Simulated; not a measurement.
# Si2Os3Ru: a trial structure relaxed, part 3 of 3

Aim: relax a trial structure of Si2Os3Ru and see where it ends.

DFT PBE, scalar-relativistic, plane waves, PAW. Earlier steps stand in the parts before.

### 4 Spin check on a coarse mesh

Contents of input.yaml:

```yaml
crystal:
  lattice:
    - [2.8364452121, 0.0, 0.0]
    - [-1.418222606, 2.4564336101, 0.0]
    - [0.0, 0.0, 11.8312718946]
  atoms:
    - { symbol: Si, position: [0.0, 0.0, 0.8432796759] }
    - { symbol: Si, position: [0.0, 0.0, 0.1567203241] }
    - { symbol: Ru, position: [0.3333333333, 0.6666666667, 0.0], spin: 1.0 }
    - { symbol: Os, position: [0.3333333333, 0.6666666667, 0.3170936316], spin: 1.0 }
    - { symbol: Os, position: [0.6666666667, 0.3333333333, 0.5], spin: 1.0 }
    - { symbol: Os, position: [0.3333333333, 0.6666666667, 0.6829063684], spin: 1.0 }
basis:
  ecutwfc: 420
kpoints:
  mp_grid: { grid: [6, 6, 2] }
hamiltonian:
  xc: pbe
scf:
  occupations: { method: gaussian, width: 0.1 }
  lower_state_search: "off"
output:
  forces: true
  stress: true
  eigenvalues: true
  populations: true
magnetization:
  spin_polarized: true
```

Run with:

```sh
$ dft run input.yaml --threads 1 --pin off --max-ram 2560MiB --backend cpu --events-out ev --progress --plain --runs-dir out
```

Standard output (excerpt; [...] marks lines left out):

```text
[...]
SCF converged after 18 iterations
Magnetization: -0.0000 μB (36.0000 up, 36.0000 down)
Absolute magnetization: 0.0000 μB (∫|ρ↑−ρ↓|, with the PAW one-centre terms)
Spin contamination: 0.0000 ħ² per cell (⟨S²⟩ above its minimum at these occupations)
[...]
        0.000000       0.092713       0.000000
       -0.000000       0.000000       0.199854
  P = ⅓ Tr σ = 0.1284 GPa (1.284 kbar)
--- Band table (eV; the first three rows and the last of 28) ---
[...]
--- Löwdin populations: 6 sites ---
  site symbol       q [e]    m [muB]
     0     Si      3.9538    -0.0000
     1     Si      3.9538    -0.0000
     2     Ru     16.0288    -0.0000
     3     Os     15.7992     0.0000
     4     Os     15.7724    -0.0000
     5     Os     15.7992     0.0000
  spilling = 0.009622 (of n_electrons = 72.000000)
```

It took 27 s on 1 thread of Intel Xeon at 2.50GHz (Skylake/Cascade Lake), shared host; peak memory 0.4 GiB.

Site by site:

| atom | Löwdin electrons |
| --- | --- |
| Si1 | 3.95 |
| Si2 | 3.95 |
| Ru3 | 16.03 |
| Os4 | 15.80 |
| Os5 | 15.77 |
| Os6 | 15.80 |

The Löwdin counts miss 0.69 of the 72 electrons, which the atomic orbitals do not span, so they are no charges.

The same cell is solved with trial moments on Os and Ru. The largest site moment that stays is 0.00 μB and the cell's total 0.00 μB. The workflow keeps spin only above 0.25 μB on a site, so the next run goes without spin.

### 5 Relaxation on the finer mesh

The end of the coarse run is made exact in the group found at a tolerance of 0.06 Å and reduced to its primitive cell.

Contents of input.yaml:

```yaml
crystal:
  lattice:
    - [2.8364452121, 0.0, 0.0]
    - [-1.418222606, 2.4564336101, 0.0]
    - [0.0, 0.0, 11.8312718946]
  atoms:
    - { symbol: Si, position: [0.0, 0.0, 0.8432796759] }
    - { symbol: Si, position: [0.0, 0.0, 0.1567203241] }
    - { symbol: Ru, position: [0.3333333333, 0.6666666667, 0.0] }
    - { symbol: Os, position: [0.3333333333, 0.6666666667, 0.3170936316] }
    - { symbol: Os, position: [0.6666666667, 0.3333333333, 0.5] }
    - { symbol: Os, position: [0.3333333333, 0.6666666667, 0.6829063684] }
basis:
  ecutwfc: 420
kpoints:
  mp_grid: { grid: [18, 18, 4] }
hamiltonian:
  xc: pbe
scf:
  occupations: { method: gaussian, width: 0.1 }
output:
  forces: true
  stress: true
  eigenvalues: true
relax:
  adjacent_minimum: "off"
  f_tol: 0.01
  max_steps: 80
  cell: { stress_tol: 0.05 }
```

Run with:

```sh
$ dft run input.yaml --threads 1 --pin off --max-ram 2560MiB --backend cpu --events-out ev --progress --plain --runs-dir out
```

Standard output:

```text
Warning: RAYON_NUM_THREADS=1 ignored (pool sized by the plan → 1); use --threads N
[... 10 set-up lines as earlier in the session ...]
Crystal: 6 atoms, lattice volume = 82.435 Å³
Basis set: ecut = 420 eV, 1635 PW (Γ), exchange–correlation on 40×40×160 points (8 copies of the dense FFT grid, shifted against one another)
Bands: 44, of which v1, the nominal top of the filled ones, is band 36 counted from 1 (35 counted from 0)
[... 1 set-up line as earlier in the session ...]
Space group: P-6m2 (ITA 187), of the structure as read, at distance tolerance 4.4e-5 Å
k-points: 111 of 1296 (time reversal used)
[... 10 set-up lines as earlier in the session ...]
SCF iter   1: F=—  HF=-41304.748570 eV  |F-HF|=—  |Δ(HF+E_count)|=         —  Δρ=2.24e-2  dr2=3.76e0  ethr=1.77e-3  ⟨swp⟩=6.1  Hψ=18307  notcnv=0
preconditioner: auto → Kerker (q_TF=auto, 2.667 Å⁻¹)  [metal: Δε(μ)=0.007 eV  Ē_g=6.498 eV  σ=0.100 eV  W_gap=0.04  n_scr=28 (ndim 8)  ℏωp=25.9 eV  f_vac=0.000  D(μ)=4.37/eV (n_scr^D=52)]
SCF iter   2: F=—  HF=-41304.686623 eV  |F-HF|=—  |Δ(HF+E_count)|=   6.19e-2  Δρ=1.12e-2  dr2=1.29e0  ethr=1.77e-3  ⟨swp⟩=1.0  Hψ=5772  notcnv=0
SCF iter   3: F=—  HF=-41304.653679 eV  |F-HF|=—  |Δ(HF+E_count)|=   3.29e-2  Δρ=1.91e-3  dr2=6.71e-2  ethr=1.77e-3  ⟨swp⟩=1.0  Hψ=4712  notcnv=0
SCF iter   4: F=—  HF=-41304.651116 eV  |F-HF|=—  |Δ(HF+E_count)|=   2.56e-3  Δρ=5.86e-4  dr2=2.76e-3  ethr=9.31e-5  ⟨swp⟩=1.0  Hψ=4728  notcnv=0
SCF iter   5: F=—  HF=-41304.650960 eV  |F-HF|=—  |Δ(HF+E_count)|=   1.56e-4  Δρ=1.53e-4  dr2=3.14e-5  ethr=3.83e-6  ⟨swp⟩=1.2  Hψ=4744  notcnv=0
SCF iter   6: F=—  HF=-41304.650913 eV  |F-HF|=—  |Δ(HF+E_count)|=   4.72e-5  Δρ=3.13e-5  dr2=1.80e-6  ethr=4.37e-8  ⟨swp⟩=2.0  Hψ=6700  notcnv=0  defer=92
SCF iter   7: F=-41304.650912 eV  HF=-41304.650912 eV  |F-HF|=5.71e-8  |Δ(HF+E_count)|=   2.31e-7  Δρ=6.53e-6  dr2=7.83e-8  ethr=1.39e-10  ⟨swp⟩=7.3  Hψ=21529  notcnv=0
SCF 1 converged in 7 iterations: F = -41304.650912 eV  dr2 = 7.83e-8
relax step   1: F+E_penalty+E_count = -41304.65091241 eV  Δ(F+E_penalty+E_count) = +0.000e0 eV  max|allowed force component| = 7.426e-2 eV/Å  Δτ_max = 0.0000 Å  P = -0.364 GPa  Ω = 82.435 Å³  (7 SCF iters, dr2 threshold 1.00e-7 eV, accepted)
Crystal: 6 atoms, lattice volume = 81.657 Å³
[... 2 set-up lines as earlier in the session ...]
iter 1 solved again at ethr=2.52e-6 eV; its pass at ethr=3.10e-3 eV (dr2=1.81e-3 eV) is discarded
SCF iter   1: F=—  HF=-41304.651041 eV  |F-HF|=—  |Δ(HF+E_count)|=         —  Δρ=1.54e-3  dr2=1.59e-3  ethr=2.52e-6  ⟨swp⟩=2.0  Hψ=25562  notcnv=0
preconditioner: auto → Kerker (q_TF=auto, 2.672 Å⁻¹)  [metal: Δε(μ)=0.006 eV  Ē_g=6.540 eV  σ=0.100 eV  W_gap=0.03  n_scr=28 (ndim 8)  ℏωp=26.0 eV  f_vac=0.000  D(μ)=4.89/eV (n_scr^D=54)]
SCF iter   2: F=—  HF=-41304.650757 eV  |F-HF|=—  |Δ(HF+E_count)|=   2.84e-4  Δρ=8.75e-4  dr2=6.05e-4  ethr=2.21e-6  ⟨swp⟩=1.0  Hψ=4884  notcnv=0
SCF iter   3: F=—  HF=-41304.650589 eV  |F-HF|=—  |Δ(HF+E_count)|=   1.68e-4  Δρ=1.21e-4  dr2=1.66e-5  ethr=8.41e-7  ⟨swp⟩=2.1  Hψ=7026  notcnv=0
SCF iter   4: F=—  HF=-41304.650517 eV  |F-HF|=—  |Δ(HF+E_count)|=   7.21e-5  Δρ=2.26e-5  dr2=5.26e-7  ethr=2.30e-8  ⟨swp⟩=2.1  Hψ=6982  notcnv=0
iter 5 did not close the SCF: its close was put off for the readings that it lacked (scf_convergence_deferred on its scf_iter line)
SCF iter   5: F=-41304.650517 eV  HF=-41304.650517 eV  |F-HF|=4.15e-8  |Δ(HF+E_count)|=   7.45e-8  Δρ=5.44e-6  dr2=5.23e-8  ethr=7.30e-10  ⟨swp⟩=2.2  Hψ=7209  notcnv=0
SCF iter   6: F=-41304.650517 eV  HF=-41304.650517 eV  |F-HF|=3.38e-9  |Δ(HF+E_count)|=   4.76e-9  Δρ=1.12e-6  dr2=3.96e-9  ethr=7.26e-11  ⟨swp⟩=2.1  Hψ=13780  notcnv=0
SCF 2 converged in 6 iterations: F = -41304.650517 eV  dr2 = 3.96e-9
relax step   2: F+E_penalty+E_count = -41304.65051712 eV  Δ(F+E_penalty+E_count) = +3.953e-4 eV  max|allowed force component| = 4.095e-2 eV/Å  Δτ_max = 0.0087 Å  P = +1.901 GPa  Ω = 81.657 Å³  energy of the carried Pulay correction = +3.207e-4 eV  (6 SCF iters, dr2 threshold 6.00e-7 eV, rejected (line search))
Crystal: 6 atoms, lattice volume = 82.311 Å³
iter 1 solved again at ethr=3.44e-6 eV; its pass at ethr=3.10e-3 eV (dr2=2.47e-3 eV) is discarded
SCF iter   1: F=—  HF=-41304.656905 eV  |F-HF|=—  |Δ(HF+E_count)|=         —  Δρ=9.19e-4  dr2=2.71e-3  ethr=3.44e-6  ⟨swp⟩=2.0  Hψ=24119  notcnv=0
preconditioner: auto → Kerker (q_TF=auto, 2.668 Å⁻¹)  [metal: Δε(μ)=0.005 eV  Ē_g=6.489 eV  σ=0.100 eV  W_gap=0.03  n_scr=28 (ndim 8)  ℏωp=25.9 eV  f_vac=0.000  D(μ)=4.74/eV (n_scr^D=54)]
SCF iter   2: F=—  HF=-41304.656799 eV  |F-HF|=—  |Δ(HF+E_count)|=   1.07e-4  Δρ=5.23e-4  dr2=1.08e-3  ethr=3.44e-6  ⟨swp⟩=1.0  Hψ=4884  notcnv=0
SCF iter   3: F=—  HF=-41304.656737 eV  |F-HF|=—  |Δ(HF+E_count)|=   6.21e-5  Δρ=6.86e-5  dr2=3.28e-5  ethr=1.50e-6  ⟨swp⟩=1.0  Hψ=4884  notcnv=0
SCF iter   4: F=—  HF=-41304.656668 eV  |F-HF|=—  |Δ(HF+E_count)|=   6.88e-5  Δρ=2.02e-5  dr2=1.23e-6  ethr=4.55e-8  ⟨swp⟩=1.1  Hψ=4895  notcnv=0
SCF iter   5: F=—  HF=-41304.656674 eV  |F-HF|=—  |Δ(HF+E_count)|=   5.88e-6  Δρ=4.39e-6  dr2=6.17e-8  ethr=1.71e-9  ⟨swp⟩=1.7  Hψ=5242  notcnv=0
SCF iter   6: F=—  HF=-41304.656674 eV  |F-HF|=—  |Δ(HF+E_count)|=   2.95e-9  Δρ=9.38e-7  dr2=1.06e-9  ethr=8.56e-11  ⟨swp⟩=1.6  Hψ=5109  notcnv=0
SCF iter   7: F=—  HF=-41304.656674 eV  |F-HF|=—  |Δ(HF+E_count)|=  7.28e-12  Δρ=1.89e-7  dr2=6.44e-11  ethr=1.00e-12  ⟨swp⟩=4.9  Hψ=17995  notcnv=0
SCF iter   8: F=-41304.656674 eV  HF=-41304.656674 eV  |F-HF|=0.00e0  |Δ(HF+E_count)|=    0.00e0  Δρ=3.62e-8  dr2=1.24e-12  ethr=1.00e-12  ⟨swp⟩=3.2  Hψ=13147  notcnv=0
SCF 3 converged in 8 iterations: F = -41304.656674 eV  dr2 = 1.24e-12
relax step   3: F+E_penalty+E_count = -41304.65667358 eV  Δ(F+E_penalty+E_count) = -5.761e-3 eV  max|allowed force component| = 2.062e-2 eV/Å  Δτ_max = 0.0062 Å  P = -0.159 GPa  Ω = 82.311 Å³  energy of the carried Pulay correction = +5.092e-5 eV  (8 SCF iters, accepted)
Crystal: 6 atoms, lattice volume = 82.243 Å³
Basis set: ecut = 420 eV, 1647 PW (Γ), exchange–correlation on 40×40×160 points (8 copies of the dense FFT grid, shifted against one another)
iter 1 solved again at ethr=1.81e-7 eV; its pass at ethr=3.10e-3 eV (dr2=1.30e-4 eV) is discarded
SCF iter   1: F=—  HF=-41304.657112 eV  |F-HF|=—  |Δ(HF+E_count)|=         —  Δρ=2.59e-4  dr2=1.38e-4  ethr=1.81e-7  ⟨swp⟩=2.6  Hψ=20628  notcnv=0
preconditioner: auto → Kerker (q_TF=auto, 2.668 Å⁻¹)  [metal: Δε(μ)=0.006 eV  Ē_g=6.494 eV  σ=0.100 eV  W_gap=0.03  n_scr=28 (ndim 8)  ℏωp=25.9 eV  f_vac=0.000  D(μ)=4.78/eV (n_scr^D=54)]
SCF iter   2: F=—  HF=-41304.657034 eV  |F-HF|=—  |Δ(HF+E_count)|=   7.83e-5  Δρ=1.46e-4  dr2=5.79e-5  ethr=1.81e-7  ⟨swp⟩=1.0  Hψ=4884  notcnv=0
SCF iter   3: F=—  HF=-41304.657027 eV  |F-HF|=—  |Δ(HF+E_count)|=   6.25e-6  Δρ=1.94e-5  dr2=2.02e-6  ethr=8.05e-8  ⟨swp⟩=1.1  Hψ=4890  notcnv=0
iter 4 did not close the SCF: its close was put off for the readings that it lacked (scf_convergence_deferred on its scf_iter line)
SCF iter   4: F=-41304.657027 eV  HF=-41304.657027 eV  |F-HF|=1.01e-7  |Δ(HF+E_count)|=   2.96e-7  Δρ=7.25e-6  dr2=1.18e-7  ethr=2.80e-9  ⟨swp⟩=1.2  Hψ=4913  notcnv=0
iter 5 did not close the SCF: its close was put off for the readings that it lacked (scf_convergence_deferred on its scf_iter line)
SCF iter   5: F=-41304.657027 eV  HF=-41304.657027 eV  |F-HF|=9.54e-9  |Δ(HF+E_count)|=   1.04e-8  Δρ=2.79e-6  dr2=1.14e-8  ethr=1.64e-10  ⟨swp⟩=2.0  Hψ=6731  notcnv=0
SCF iter   6: F=-41304.657027 eV  HF=-41304.657027 eV  |F-HF|=7.79e-10  |Δ(HF+E_count)|=   1.65e-9  Δρ=8.30e-7  dr2=9.87e-10  ethr=1.59e-11  ⟨swp⟩=1.4  Hψ=13549  notcnv=0
SCF 4 converged in 6 iterations: F = -41304.657027 eV  dr2 = 9.87e-10
relax step   4: F+E_penalty+E_count = -41304.65702710 eV  Δ(F+E_penalty+E_count) = -3.535e-4 eV  max|allowed force component| = 2.680e-3 eV/Å  Δτ_max = 0.0022 Å  P = +0.030 GPa  Ω = 82.243 Å³  energy of the carried Pulay correction = +7.889e-5 eV  (6 SCF iters, dr2 threshold 3.64e-7 eV, accepted)
[... 1 set-up line as earlier in the session ...]
iter 1 solved again at ethr=3.07e-7 eV; its pass at ethr=3.10e-3 eV (dr2=2.21e-4 eV) is discarded
SCF iter   1: F=—  HF=-41304.657001 eV  |F-HF|=—  |Δ(HF+E_count)|=         —  Δρ=6.25e-5  dr2=9.87e-8  ethr=3.07e-7  ⟨swp⟩=3.0  Hψ=29360  notcnv=0
eigensolver tolerance schedule: the retry pair's looser diagonalisation over-reported the residual by 2236.32 of it (diagonalisation noise at 0.28 of the residual, at the tolerance the schedule requests for it); recorded, not acted on — ethr = c·dr2/N_el stays at c = 1.0e-1
preconditioner: auto → Kerker (q_TF=auto, 2.668 Å⁻¹)  [metal: Δε(μ)=0.006 eV  Ē_g=6.493 eV  σ=0.100 eV  W_gap=0.04  n_scr=28 (ndim 8)  ℏωp=25.9 eV  f_vac=0.000  D(μ)=4.78/eV (n_scr^D=54)]
SCF iter   2: F=—  HF=-41304.656942 eV  |F-HF|=—  |Δ(HF+E_count)|=   5.93e-5  Δρ=3.17e-5  dr2=2.45e-8  ethr=1.37e-10  ⟨swp⟩=2.1  Hψ=8931  notcnv=0
SCF iter   3: F=—  HF=-41304.656943 eV  |F-HF|=—  |Δ(HF+E_count)|=   1.34e-6  Δρ=1.35e-6  dr2=2.52e-10  ethr=3.41e-11  ⟨swp⟩=1.0  Hψ=4884  notcnv=0
iter 4 did not close the SCF: its close was put off for the readings that it lacked (scf_convergence_deferred on its scf_iter line)
SCF iter   4: F=-41304.656943 eV  HF=-41304.656943 eV  |F-HF|=7.28e-12  |Δ(HF+E_count)|=   1.64e-9  Δρ=2.98e-7  dr2=4.13e-11  ethr=1.00e-12  ⟨swp⟩=1.1  Hψ=4898  notcnv=0
iter 5 did not close the SCF: its close was put off for the readings that it lacked (scf_convergence_deferred on its scf_iter line)
SCF iter   5: F=-41304.656943 eV  HF=-41304.656943 eV  |F-HF|=0.00e0  |Δ(HF+E_count)|=    0.00e0  Δρ=3.83e-8  dr2=1.90e-12  ethr=1.00e-12  ⟨swp⟩=1.0  Hψ=4884  notcnv=0
iter 6 did not close the SCF: its close was put off for the readings that it lacked (scf_convergence_deferred on its scf_iter line)
SCF iter   6: F=-41304.656943 eV  HF=-41304.656943 eV  |F-HF|=2.18e-11  |Δ(HF+E_count)|=  2.18e-11  Δρ=1.24e-8  dr2=2.72e-13  ethr=1.00e-12  ⟨swp⟩=1.0  Hψ=4884  notcnv=0
iter 7 did not close the SCF: its close was put off for the readings that it lacked (scf_convergence_deferred on its scf_iter line)
SCF iter   7: F=-41304.656943 eV  HF=-41304.656943 eV  |F-HF|=7.28e-12  |Δ(HF+E_count)|=  1.46e-11  Δρ=5.94e-9  dr2=1.26e-14  ethr=1.00e-12  ⟨swp⟩=1.0  Hψ=4884  notcnv=0
SCF iter   8: F=-41304.656943 eV  HF=-41304.656943 eV  |F-HF|=2.18e-11  |Δ(HF+E_count)|=    0.00e0  Δρ=1.88e-9  dr2=2.87e-15  ethr=1.00e-12  ⟨swp⟩=1.7  Hψ=10290  notcnv=0
SCF 5 converged in 8 iterations: F = -41304.656943 eV  dr2 = 2.87e-15
relax step   5: F+E_penalty+E_count = -41304.65694298 eV  Δ(F+E_penalty+E_count) = +8.412e-5 eV  max|allowed force component| = 2.736e-3 eV/Å  Δτ_max = 0.0000 Å  P = +0.031 GPa  Ω = 82.243 Å³  stress off target by 3.43e-2 GPa  SCF on the basis re-selected at this cell (its energy is not comparable with the rows above)  (8 SCF iters)
basis re-selected at this cell: Δ(F+E_penalty+E_count) = +8.412e-5 eV, ΔP = +0.001 GPa vs the last step (what re-selecting the basis moved, of the pressure what is left beyond the Pulay correction that the steps carried, after the strain that the cell walked since its last selection, with what the two solves' SCF thresholds leave and, on support functions, any second-order correction that the steps lacked; it is no measure of the basis error at this ecutwfc). This SCF's stress stands 3.43e-2 GPa from its target on what of the cell is left free (relax.cell.stress_tol is 5.00e-2 GPa) and its largest allowed force component is 2.74e-3 eV/Å (relax.f_tol is 1.00e-2 eV/Å): within both
SCF converged after 8 iterations
Free energy (F): -41304.656943 eV
Harris-Foulkes:  -41304.656943 eV  (|F-HF|=2.18e-11)
Internal energy: -41304.633043 eV  (E = F + TS)
E sigma→0 (E₀):  -41304.644993 eV
Entropy (-TS):   -0.023900 eV (-3.983 meV/atom)
Fermi energy:    20.996101 eV
--- Per-component energies (eV) ---
  E_band       = -406.713765
  E_kinetic    = 2292.992957
  E_local      = -6041.549533  (includes V_loc(G=0)·N_el)
  E_nonlocal   = 387.570907
  E_hartree    = 2500.577902
  E_xc         = -1105.355803
  E_vxc        = -1190.730194  (∫ρ·V_xc dr)
  E_paw        = -31522.204779  (= ΣΔE_a)
  E_vpaw       = -856.153319  (= ΣTr[D̂ρ^β])
  E_aug_tail   = -0.000384  (compensation charges beyond the density's cutoff)
  E_ewald      = -7816.664308
  E_smearing   = -0.023900  (= −TS)
  E_closure    = 0.000000  (closes the sum)
  Σ components = -41304.656943   (vs F -41304.656943, Δ=0.00e0)
--- Forces (eV/Å), atoms counted from 1 ---
  atom   1  Si    -0.00000000     0.00000000     0.00273621
  atom   2  Si     0.00000000     0.00000000    -0.00273621
  atom   3  Ru     0.00000000    -0.00000000    -0.00000000
  atom   4  Os    -0.00000000     0.00000000     0.00135584
  atom   5  Os     0.00000000    -0.00000000    -0.00000000
  atom   6  Os    -0.00000000     0.00000000    -0.00135584
  max |Σ_I F_I| component: 9.39e-17 eV/Å
--- Stress (GPa, compression-positive) ---
        0.029480       0.000000      -0.000000
        0.000000       0.029480      -0.000000
       -0.000000      -0.000000       0.034260
  P = ⅓ Tr σ = 0.0311 GPa (0.311 kbar)
--- Band table (eV; the first three rows and the last of 111) ---
  k-point 0: bands = ["-65.6295", "-65.3720", "-65.3674", "-51.7431", "-25.3340", "-24.8629", "-24.7709", "-24.7709", "-24.6002", "-24.5620", "-24.5620", "-24.5452", "-24.5452", "-21.7641", "-21.5693", "-21.5693", "7.8945", "8.6286", "11.3174", "13.2991", "13.3609", "14.8915", "17.8184", "17.8683", "17.8894", "17.8894", "17.9481", "17.9481", "18.2647", "18.3691", "18.3691", "18.4621", "18.4621", "19.6388", "19.8252", "19.8252", "20.1149", "20.1149", "21.0664", "21.0664", "21.9083", "21.9083", "27.0321", "29.1877"]
  k-point 1: bands = ["-65.6295", "-65.3720", "-65.3674", "-51.7431", "-25.3340", "-24.8629", "-24.7709", "-24.7709", "-24.6002", "-24.5620", "-24.5620", "-24.5452", "-24.5452", "-21.7641", "-21.5693", "-21.5693", "7.9246", "8.5675", "11.5073", "12.7958", "13.6220", "14.9890", "17.8185", "17.8882", "17.8882", "17.9430", "17.9482", "17.9482", "18.2706", "18.3825", "18.3825", "18.4487", "18.4487", "19.5050", "19.8603", "19.8603", "20.0664", "20.0664", "21.0903", "21.0903", "21.8987", "21.8987", "27.3033", "28.9083"]
  k-point 2: bands = ["-65.6295", "-65.3720", "-65.3674", "-51.7431", "-25.3340", "-24.8629", "-24.7709", "-24.7709", "-24.6002", "-24.5620", "-24.5620", "-24.5452", "-24.5452", "-21.7641", "-21.5693", "-21.5693", "7.9602", "8.5025", "11.8190", "12.3636", "13.6956", "15.0791", "17.8262", "17.8870", "17.8870", "17.9483", "17.9483", "18.0142", "18.2910", "18.4104", "18.4104", "18.4210", "18.4210", "19.3544", "19.9307", "19.9307", "19.9832", "19.9832", "21.1138", "21.1138", "21.8887", "21.8887", "27.7361", "28.4637"]
  k-point 110: bands = ["-65.5838", "-65.3299", "-65.3299", "-51.6706", "-25.2274", "-25.1861", "-25.1799", "-24.9439", "-24.9410", "-24.8850", "-24.7729", "-24.7510", "-24.6688", "-21.9342", "-21.9214", "-21.6697", "13.5057", "13.7263", "14.6758", "14.8060", "15.2615", "15.5216", "15.5646", "15.6943", "16.1057", "16.3751", "16.4782", "16.8167", "17.4307", "17.6449", "17.7122", "17.9190", "19.7382", "20.3520", "20.6474", "21.2888", "22.0063", "22.3384", "22.4024", "22.9474", "23.0037", "23.0554", "25.5283", "25.8314"]
--- Relaxed structure (4 steps of the walk, 3 accepted, 1 SCFs on fresh bases) ---
  F+E_penalty+E_count = -41304.65694298 eV   max|allowed force component| = 2.736e-3 eV/Å   (the final SCF, on the basis selected at the relaxed cell)
  cell:  # Å, volume = 82.2428 Å³
    - [2.825735098810865, -2.8758572136776343e-11, -7.721817325428004e-20]
    - [-1.412867549380527, 2.4471583799499195, 3.860908662646037e-20]
    - [-3.2208949394911713e-19, 4.5375392228127535e-33, 11.893352255390557]
  atoms:
    - { symbol: Si, position: [-1.2300280819152792e-17, -3.0839528462168504e-17, 0.8428193280878096] }
    - { symbol: Si, position: [-1.2371341946704934e-17, -3.0839528462169336e-17, 0.1571806719121902] }
    - { symbol: Ru, position: [0.33333333333333326, 0.6666666666666665, 6.1092455212154324e-21] }
    - { symbol: Os, position: [0.33333333333333326, 0.6666666666666665, 0.31780258265692446] }
    - { symbol: Os, position: [0.6666666666666667, 0.33333333333333326, 0.49999999999999994] }
    - { symbol: Os, position: [0.33333333333333326, 0.6666666666666665, 0.6821974173430755] }
```

Run time: 5 min. Hardware: 1 thread of Intel Xeon at 2.50GHz (Skylake/Cascade Lake), shared host; peak memory 0.59 GiB.

The steps of the relaxation:

```csv
step,E - E(step 1) (eV/cell),largest force component (eV/Å),pressure (GPa),volume (Å³)
1,0.0000,0.0743,-0.36,82.43
2,0.0004,0.0409,1.90,81.66
3,-0.0058,0.0206,-0.16,82.31
4,-0.0061,0.0027,0.03,82.24
5,-0.0060,0.0027,0.03,82.24
```

Step 1 is the start. Step 5 repeats the geometry before it on a plane-wave basis chosen anew for that cell, so its energy need not be comparable with the rows above. Step 2 was tried and not accepted.

|  | before | after | change |
| --- | --- | --- | --- |
| a (Å) | 2.836 | 2.826 | -0.4 % |
| b (Å) | 2.836 | 2.826 | -0.4 % |
| c (Å) | 11.831 | 11.893 | +0.5 % |
| volume (Å³/atom) | 13.74 | 13.71 | -0.2 % |
| shortest distance (Å) | 2.474 | 2.481 | +0.3 % |
| space group (0.01 Å) | P-6m2 | P-6m2 | same |

The run keeps the 12 symmetry operations of the start, so it could not have lowered the symmetry.

### 6 Outcome

What follows sums up all 3 parts. Changes of volume or cell count from the first structure of part 1.

```
                              quantity                                                                        value
symmetry at the end (tolerance 0.05 Å)                                                  space group P-6m2 (No. 187)
                     conventional cell  a = 2.826 Å, b = 2.826 Å, c = 11.893 Å, α = 90.00°, β = 90.00°, γ = 120.00°
                                volume                                                                13.71 Å³/atom
              energy over the elements                                                                -0.12 eV/atom
                       gap on the mesh                                                                 none (metal)
```

In words: The space group P-6m2 (No. 187) is kept, and the volume per atom shrinks by 13.9 % from the first guess. A negative formation energy is needed for stability but isn't enough; other structures and compounds were not set against it here. No finished test with a distortion of lower symmetry is shown, so the end may be a saddle point. The runs treat Os without spin-orbit coupling. Other magnetic orders were not searched.
